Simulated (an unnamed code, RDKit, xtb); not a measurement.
# Isomers of C3H4BrFO, a sample narrowed down, part 2 of 2

Which of a sample of isomers of C3H4BrFO is the most stable in the gas at 298.15 K, and what are its properties? The sample is small against all isomers, and the most stable one of this formula need not be in it.

xtb, the unnamed code and PySCF; isolated molecules.

### Step 7. Are they minima? Harmonic frequencies

The lowest few in one piece go on as finalists. In this search the thermal terms come from GFN2-xTB at its own nearest minimum. The first, c550b:

start.xyz reads:

```xyz
10
c550b
C     -1.160742     0.056013    -0.688618
C     -0.162519    -0.008439     0.461760
C     -0.713561     0.623856     1.741555
Br    -0.826643     2.614528     1.551790
F      0.148605    -1.323605     0.740747
O     -1.043621     0.067129     2.737783
H     -0.716316    -0.437692    -1.573830
H     -2.090604    -0.478038    -0.412008
H     -1.404966     1.103681    -0.943277
H      0.773686     0.538895     0.207030
```

Started as:

```
$ xtb start.xyz --gfn 2 --ohess tight
```

Log, shortened:

```text
* xtb version 6.7.1
[...]
          :  # basis functions                  34          :
[...]
          :  # electrons                        36          :
[...]
          :  Hamiltonian                  GFN2-xTB          :
[...]
          :  net charge                          0          :
          :  unpaired electrons                  0          :
[...]
   *** convergence criteria satisfied after 14 iterations ***
[...]
   *** GEOMETRY OPTIMIZATION CONVERGED AFTER 9 ITERATIONS ***
[...]
   *** convergence criteria satisfied after 3 iterations ***
[...]
         ::                     SUMMARY                     ::
         :::::::::::::::::::::::::::::::::::::::::::::::::::::
         :: total energy             -21.332787562116 Eh    ::
         :: gradient norm              0.000170742330 Eh/a0 ::
         :: HOMO-LUMO gap              3.542537120372 eV    ::
         ::.................................................::
         :: SCC energy               -21.490120977825 Eh    ::
         :: -> isotropic ES            0.037171791859 Eh    ::
         :: -> anisotropic ES          0.000888261506 Eh    ::
         :: -> anisotropic XC         -0.003949732318 Eh    ::
         :: -> dispersion             -0.006235524186 Eh    ::
         :: repulsion energy           0.157333415708 Eh    ::
         :: add. restraining           0.000000000000 Eh    ::
         :: total charge              -0.000000000000 e     ::
         :::::::::::::::::::::::::::::::::::::::::::::::::::::
[...]
        18        2.0000           -0.4424652             -12.0401 (HOMO)
        19                         -0.3122795              -8.4976 (LUMO)
[...]
molecular dipole:
                 x           y           z       tot (Debye)
 q only:        0.016       0.194      -1.187
   full:        0.066      -0.179      -1.020       2.638
molecular quadrupole (traceless):
[...]
          | TOTAL ENERGY              -21.332787562118 Eh   |
          | TOTAL ENTHALPY            -21.259248752412 Eh   |
          | TOTAL FREE ENERGY         -21.299596114079 Eh   |
          | GRADIENT NORM               0.000170639559 Eh/α |
[...]
```

### Step 8. Thermal terms of the finalists

As xtb prints them, at 298.15 K, with its own treatment of low modes:

```
label              SMILES     spin  lowest mode (cm⁻¹)  zero-point (kcal/mol)  G − E (kcal/mol)
c550b    C[C@H](F)C(=O)Br  singlet                  58                   41.2              20.8
c359a  F[C@@H]1OC[C@H]1Br  singlet                  80                   42.2              22.5
c863b          FCO/C=C\Br  singlet                  35                   40.9              20.3
```

### Step 9. The final energy

Single points at CCSD(T)/def2-SVP + MP2/def2-TZVPP - MP2/def2-SVP on the refined geometries decide the order.

c550b, CCSD(T)/def2-SVP:

input.yaml reads:

```yaml
crystal:
  periodic: [false, false, false]
  atoms:
    - {symbol: C, position_ang: [-1.160742, 0.056013, -0.688618]}
    - {symbol: C, position_ang: [-0.162519, -0.008439, 0.461760]}
    - {symbol: C, position_ang: [-0.713561, 0.623856, 1.741555]}
    - {symbol: Br, position_ang: [-0.826643, 2.614528, 1.551790]}
    - {symbol: F, position_ang: [0.148605, -1.323605, 0.740747]}
    - {symbol: O, position_ang: [-1.043621, 0.067129, 2.737783]}
    - {symbol: H, position_ang: [-0.716316, -0.437692, -1.573830]}
    - {symbol: H, position_ang: [-2.090604, -0.478038, -0.412008]}
    - {symbol: H, position_ang: [-1.404966, 1.103681, -0.943277]}
    - {symbol: H, position_ang: [0.773686, 0.538895, 0.207030]}
basis:
  gaussian: {orbitals: def2-SVP}
correlation: {method: ccsd_t, frozen_orbitals: {C: 1, O: 1, Br: 9, F: 1, H: 0}}
```

Started as:

```
$ dft run input.yaml --threads 2 --pin off --max-ram 4350MiB --events-out events.jsonl --progress --plain --runs-dir runs
```

Log, shortened:

```text
Warning: RAYON_NUM_THREADS=2 ignored (pool sized by the plan → 2); use --threads N
Functional definition: HF
  name "HF"
[...]
1208 factors; integrals over basis functions are off by at most 1.2e-3 eV
[...]
mean field -77881.61347195 eV, -2862.0965050406 hartree, gradient 2.7e-6 eV, S^2 0.000000; 0 other end points of the search recorded, 0 dependent functions left out
14 core orbitals not correlated: weight in the atoms' cores, before any rotation towards them, 1.000 or more for the frozen orbitals, at most 0.000 for the correlated occupied ones
reference -77881.61347195 eV, -2862.0965050406 hartree; 23, 23 occupied and 85, 85 virtual orbitals, 1208 factors
second order -27.46854399 eV of doubles, -0.00000000 eV of singles
cycle   1  -27.38659447 eV  change    8.2e-2 eV  update   1.3e-1
[...]
cycle  10  -28.25504035 eV  change   -8.8e-6 eV  update   2.3e-5
perturbative correction -0.85023615 eV, -0.0312456022 hartree
Total energy: -77910.71874845 eV, -2863.1661042238 hartree
```

Run time: 33 s. Hardware: 2 threads of Arm Neoverse V1, shared host; peak memory 0.76 GiB.

### Step 10. c550b at MP2/def2-TZVPP

Edit input.yaml of step 9 so:

```diff
@@ -14,3 +14,3 @@
 basis:
-  gaussian: {orbitals: def2-SVP}
-correlation: {method: ccsd_t, frozen_orbitals: {C: 1, O: 1, Br: 9, F: 1, H: 0}}
+  gaussian: {orbitals: def2-TZVPP}
+correlation: {method: mp2, frozen_orbitals: {C: 1, O: 1, Br: 9, F: 1, H: 0}}
```

Started as:

```
$ dft run input.yaml --threads 2 --pin off --max-ram 4350MiB --events-out events.jsonl --progress --plain --runs-dir runs
```

Log:

```text
Warning: RAYON_NUM_THREADS=2 ignored (pool sized by the plan → 2); use --threads N
Functional definition: HF
  name "HF"
  exchange = exact_x
  correlation = 0
1634 factors; integrals over basis functions are off by at most 9.9e-4 eV
mean field evaluation 1: about -77894.8775 eV, gradient 4.5e1 eV
mean field evaluation 2: about -77895.1548 eV, gradient 4.6e1 eV
mean field evaluation 4: about -77899.5838 eV, gradient 5.5e0 eV
mean field evaluation 8: about -77899.7056 eV, gradient 6.4e-1 eV
mean field evaluation 16: about -77899.7094 eV, gradient 3.0e-6 eV
mean field -77899.70942380 eV, -2862.7615190053 hartree, gradient 3.0e-6 eV, S^2 0.000000; 0 other end points of the search recorded, 0 dependent functions left out
14 core orbitals not correlated: weight in the atoms' cores, before any rotation towards them, 1.000 or more for the frozen orbitals, at most 0.000 for the correlated occupied ones
reference -77899.70942380 eV, -2862.7615190053 hartree; 23, 23 occupied and 222, 222 virtual orbitals, 1634 factors
second order -34.10814611 eV of doubles, -0.00000000 eV of singles
Total energy: -77933.81756992 eV, -2864.0149702557 hartree
```

Run time: 10 s. Hardware: 2 threads of Arm Neoverse V1, shared host; peak memory 0.73 GiB.

### Step 11. c359a at CCSD(T)/def2-SVP

input.yaml reads:

```yaml
basis:
  gaussian:
    orbitals: def2-SVP
crystal:
  periodic: [false, false, false]
  atoms:
    - {symbol: C, position_ang: [0.474319, -0.818251, 0.280332]}
    - {symbol: C, position_ang: [2.121785, 0.208824, 0.996619]}
    - {symbol: C, position_ang: [1.742380, -0.285678, -0.407649]}
    - {symbol: Br, position_ang: [2.911738, -1.563008, -1.281949]}
    - {symbol: F, position_ang: [-0.695311, -0.335722, -0.240430]}
    - {symbol: O, position_ang: [0.815956, -0.174802, 1.495278]}
    - {symbol: H, position_ang: [0.371297, -1.924253, 0.377010]}
    - {symbol: H, position_ang: [2.940571, -0.370175, 1.474511]}
    - {symbol: H, position_ang: [2.316885, 1.297131, 1.105951]}
    - {symbol: H, position_ang: [1.504003, 0.512023, -1.134232]}
correlation:
  method: ccsd_t
  frozen_orbitals: {C: 1, O: 1, Br: 9, F: 1, H: 0}
```

Started as:

```
$ dft run input.yaml --threads 2 --pin off --max-ram 4350MiB --events-out events.jsonl --progress --plain --runs-dir runs
```

Log, shortened:

```text
Warning: RAYON_NUM_THREADS=2 ignored (pool sized by the plan → 2); use --threads N
Functional definition: HF
  name "HF"
[...]
1209 factors; integrals over basis functions are off by at most 1.2e-3 eV
[...]
mean field -77880.69451236 eV, -2862.0627338983 hartree, gradient 1.3e-6 eV, S^2 0.000000; 0 other end points of the search recorded, 0 dependent functions left out
14 core orbitals not correlated: weight in the atoms' cores, before any rotation towards them, 1.000 or more for the frozen orbitals, at most 0.000 for the correlated occupied ones
reference -77880.69451236 eV, -2862.0627338983 hartree; 23, 23 occupied and 85, 85 virtual orbitals, 1209 factors
second order -27.20396570 eV of doubles, -0.00000000 eV of singles
cycle   1  -27.35960769 eV  change   -1.6e-1 eV  update   1.1e-1
[...]
cycle   9  -28.12750478 eV  change   -1.9e-5 eV  update   3.3e-5
perturbative correction -0.77828005 eV, -0.0286012644 hartree
Total energy: -77909.60029719 eV, -2863.1250018978 hartree
```

Run time: 32 s. Hardware: 2 threads of Arm Neoverse V1, shared host; peak memory 0.77 GiB.

For c863b the log finds that unrestricted Hartree-Fock orbitals lie lower, a sign to watch the closed-shell reference there.

### Step 12. Free energies and the winner

Energies in kcal/mol from c550b; G adds the thermal terms to the CCSD(T)/def2-SVP + MP2/def2-TZVPP - MP2/def2-SVP energy. The columns left of the relaxed level are at the tight-binding geometries.

```
label              SMILES     spin  GFN2-xTB  HF/STO-3G  r2SCAN-D4/def2-SVP  PBE-D3(BJ)/def2-SVP  HF/def2-SVP  MP2/def2-SVP  CCSD(T)/def2-SVP + MP2/def2-TZVPP - MP2/def2-SVP     G  share at equilibrium     T1
c550b    C[C@H](F)C(=O)Br  singlet       0.0        0.0                 0.0                  0.0          0.0           0.0                                               0.0   0.0               100.0 %  0.013
c863b          FCO/C=C\Br  singlet      14.7       19.7                28.6                 28.5         21.3          30.1                                              24.3  23.8               < 0.1 %  0.011
c359a  F[C@@H]1OC[C@H]1Br  singlet       9.3       -3.3                25.9                 25.2         21.2          27.3                                              22.2  23.8               < 0.1 %  0.010
```

Lowest found: c550b, `C[C@H](F)C(=O)Br`, a singlet. Bond lengths: C1–C2 1.524 Å, C2–C3 1.530 Å, C3–Br4 2.003 Å, C2–F5 1.380 Å, C3–O6 1.188 Å, C1–H7 1.107 Å, C1–H8 1.107 Å, C1–H9 1.105 Å, C2–H10 1.114 Å. Some angles: C1–C2–C3 112.2°, C1–C2–F5 109.9°, C3–C2–F5 107.8°, C2–C3–Br4 110.6°, C2–C3–O6 127.4°, Br4–C3–O6 122.0°, C1–C2–H10 110.9°, C3–C2–H10 106.9°, F5–C2–H10 109.0°, C2–C1–H7 108.8°.

```xyz
10

C    -1.1607    0.0560   -0.6886
C    -0.1625   -0.0084    0.4618
C    -0.7136    0.6239    1.7416
Br   -0.8266    2.6145    1.5518
F     0.1486   -1.3236    0.7407
O    -1.0436    0.0671    2.7378
H    -0.7163   -0.4377   -1.5738
H    -2.0906   -0.4780   -0.4120
H    -1.4050    1.1037   -0.9433
H     0.7737    0.5389    0.2070
```

### Step 13. Results

What follows sums up all 2 parts.

```
                                 quantity                                                                     value
                   lowest structure found                                                 C[C@H](F)C(=O)Br, singlet
                            next finalist                            FCO/C=C\Br, singlet, 23.8 kcal/mol higher in G
share at equilibrium, among the finalists                                                                   100.0 %
                                   funnel  10 starts, 10 minima at GFN2-xTB, 12 screening runs, 3 relaxed, 3 ranked
```

What this shows: The search ends on `C[C@H](F)C(=O)Br`. Among the finalists first place is clear (23.8 kcal/mol); structures outside the list aren't covered. GFN2-xTB, r2SCAN-D4/def2-SVP, PBE-D3(BJ)/def2-SVP, HF/def2-SVP and MP2/def2-SVP already put its bonding pattern lowest among the structures in one piece; HF/STO-3G favours the singlet F[C@@H]1OC[C@H]1Br. Lowest found is not proven lowest: the search is finite, and each finalist counts with one conformer. Only 6 drawn patterns were tried, so whole families of isomers are missing, and the result ranks this sample alone.
